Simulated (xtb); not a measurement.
# GFN2-xTB run of SiF3 (trifluorosilyl)

We compute a structure relaxation of SiF3 (trifluorosilyl). 

Program for the calculation: xtb 6.7.1 later snapshot.

3 further runs of the same task are left out: 3 set aside as unsound or not needed.

**1. The system as given**

The species is SiF3 (4 atoms), meant as a doublet with charge 0. As SMILES, `F[Si](F)F`. The shape is that of a PBE0-D4/def2-TZVP optimisation. The run starts from this shape.

Bond lengths: F1–Si2 1.581 Å, Si2–F3 1.581 Å, Si2–F4 1.581 Å. Angles: F1–Si2–F3 107.9°, F1–Si2–F4 107.9°, F3–Si2–F4 107.9°.

**2. A structure relaxation at GFN2-xTB**

Input file detailed.inp:

```
$chrg 0
$spin 1
$end
```

Input file mol.xyz:

```xyz
4

F      0.78485    -0.50704     1.15170
Si    -0.28275     0.21306     0.23428
F     -0.99426    -0.89225    -0.64434
F      0.49216     1.18623    -0.74164
```

Run with:

```console
xtb mol.xyz --opt vtight --input detailed.inp --gfn2 > out.txt
```

What it wrote:

```text
* xtb version 6.7.1
[...]
          :  # basis functions                  22          :
[...]
          :  # electrons                        25          :
[...]
          :  Hamiltonian                  GFN2-xTB          :
[...]
          :  net charge                          0          :
          :  unpaired electrons                  1          :
[...]
   *** convergence criteria satisfied after 10 iterations ***
[...]
   *** GEOMETRY OPTIMIZATION CONVERGED AFTER 6 ITERATIONS ***
[...]
   *** convergence criteria satisfied after 3 iterations ***
[...]
         ::                     SUMMARY                     ::
         :::::::::::::::::::::::::::::::::::::::::::::::::::::
         :: total energy             -16.029109581752 Eh    ::
         :: gradient norm              0.000036308144 Eh/a0 ::
         :: HOMO-LUMO gap              4.988689987773 eV    ::
         ::.................................................::
         :: SCC energy               -16.069853473962 Eh    ::
         :: -> isotropic ES            0.037836677159 Eh    ::
         :: -> anisotropic ES         -0.000243220114 Eh    ::
         :: -> anisotropic XC         -0.003768130175 Eh    ::
         :: -> dispersion             -0.001456576180 Eh    ::
         :: repulsion energy           0.040743892210 Eh    ::
         :: add. restraining           0.000000000000 Eh    ::
         :: total charge               0.000000000000 e     ::
         :::::::::::::::::::::::::::::::::::::::::::::::::::::
[...]
        13        1.0000           -0.3732243             -10.1560 (HOMO)
        14                         -0.1898933              -5.1673 (LUMO)
[...]
     #   Z          covCN         q      C6AA      α(0)
     1   9          0.705    -0.206    11.314     3.972
     2  14          2.115     0.619   173.775    28.095
     3   9          0.705    -0.206    11.314     3.972
     4   9          0.705    -0.206    11.314     3.972
[...]
     #   Z sym  total        # sym  WBO       # sym  WBO       # sym  WBO
 ---------------------------------------------------------------------------
     1   9      1.265 --     2      1.158
     2  14      3.474 --     3      1.158     1      1.158     4      1.158
     3   9      1.265 --     2      1.158
     4   9      1.265 --     2      1.158
 ---------------------------------------------------------------------------
[...]
molecular dipole:
                 x           y           z       tot (Debye)
 q only:       -0.507       0.382       0.420
   full:       -0.462       0.348       0.383       1.763
molecular quadrupole (traceless):
[...]
          | TOTAL ENERGY              -16.029109581752 Eh   |
          | GRADIENT NORM               0.000036308144 Eh/α |
          | HOMO-LUMO GAP               4.988689987773 eV   |
           -------------------------------------------------
[...]
```

Standard error:

```text
normal termination of xtb
```

It also wrote xtbopt.xyz:

```text
4
 energy: -16.029109581752 gnorm: 0.000036308144 xtb: 6.7.1
F            0.78725728979879       -0.51040592739312        1.11938547992354
Si          -0.32492142999085        0.24493310703339        0.26928891938689
F           -0.96182581839099       -0.88904360059462       -0.64645556665330
F            0.49948995858305        1.15451642095434       -0.74221883265713
```

Run time: 0.034 s. Hardware: 1 thread of Arm Neoverse V1, shared host.

Steps, from the record of the run:

```
step  energy from the first frame kept (eV)
   0                                 0.0000
   1                                -0.0217
   2                                -0.0348
   3                                -0.0349
   4                                -0.0349
   5                                -0.0349
```

After the run. Bond lengths: F1–Si2 1.591 Å, Si2–F3 1.591 Å, Si2–F4 1.591 Å. Angles: F1–Si2–F3 104.4°, F1–Si2–F4 104.4°, F3–Si2–F4 104.4°.

**3. Outcome**

At GFN2-xTB:

| quantity | value |
| --- | --- |
| total energy at the end | -16.02911 Eh |
| dipole moment | 1.76 D |
| HOMO energy (partly filled) | -10.16 eV |
| LUMO energy | -5.17 eV |
| dispersion energy | -3.82 kJ/mol |
| mean polarisability (D4 model) | 40.0 bohr³ |

What this shows: At the final geometry: Bond lengths: F1–Si2 1.591 Å, Si2–F3 1.591 Å, Si2–F4 1.591 Å. Angles: F1–Si2–F3 104.4°, F1–Si2–F4 104.4°, F3–Si2–F4 104.4°. The optimisation took 6 steps and changed the energy by -0.035 eV. Mulliken charges run from -0.21 on F1 to +0.62 on Si2.
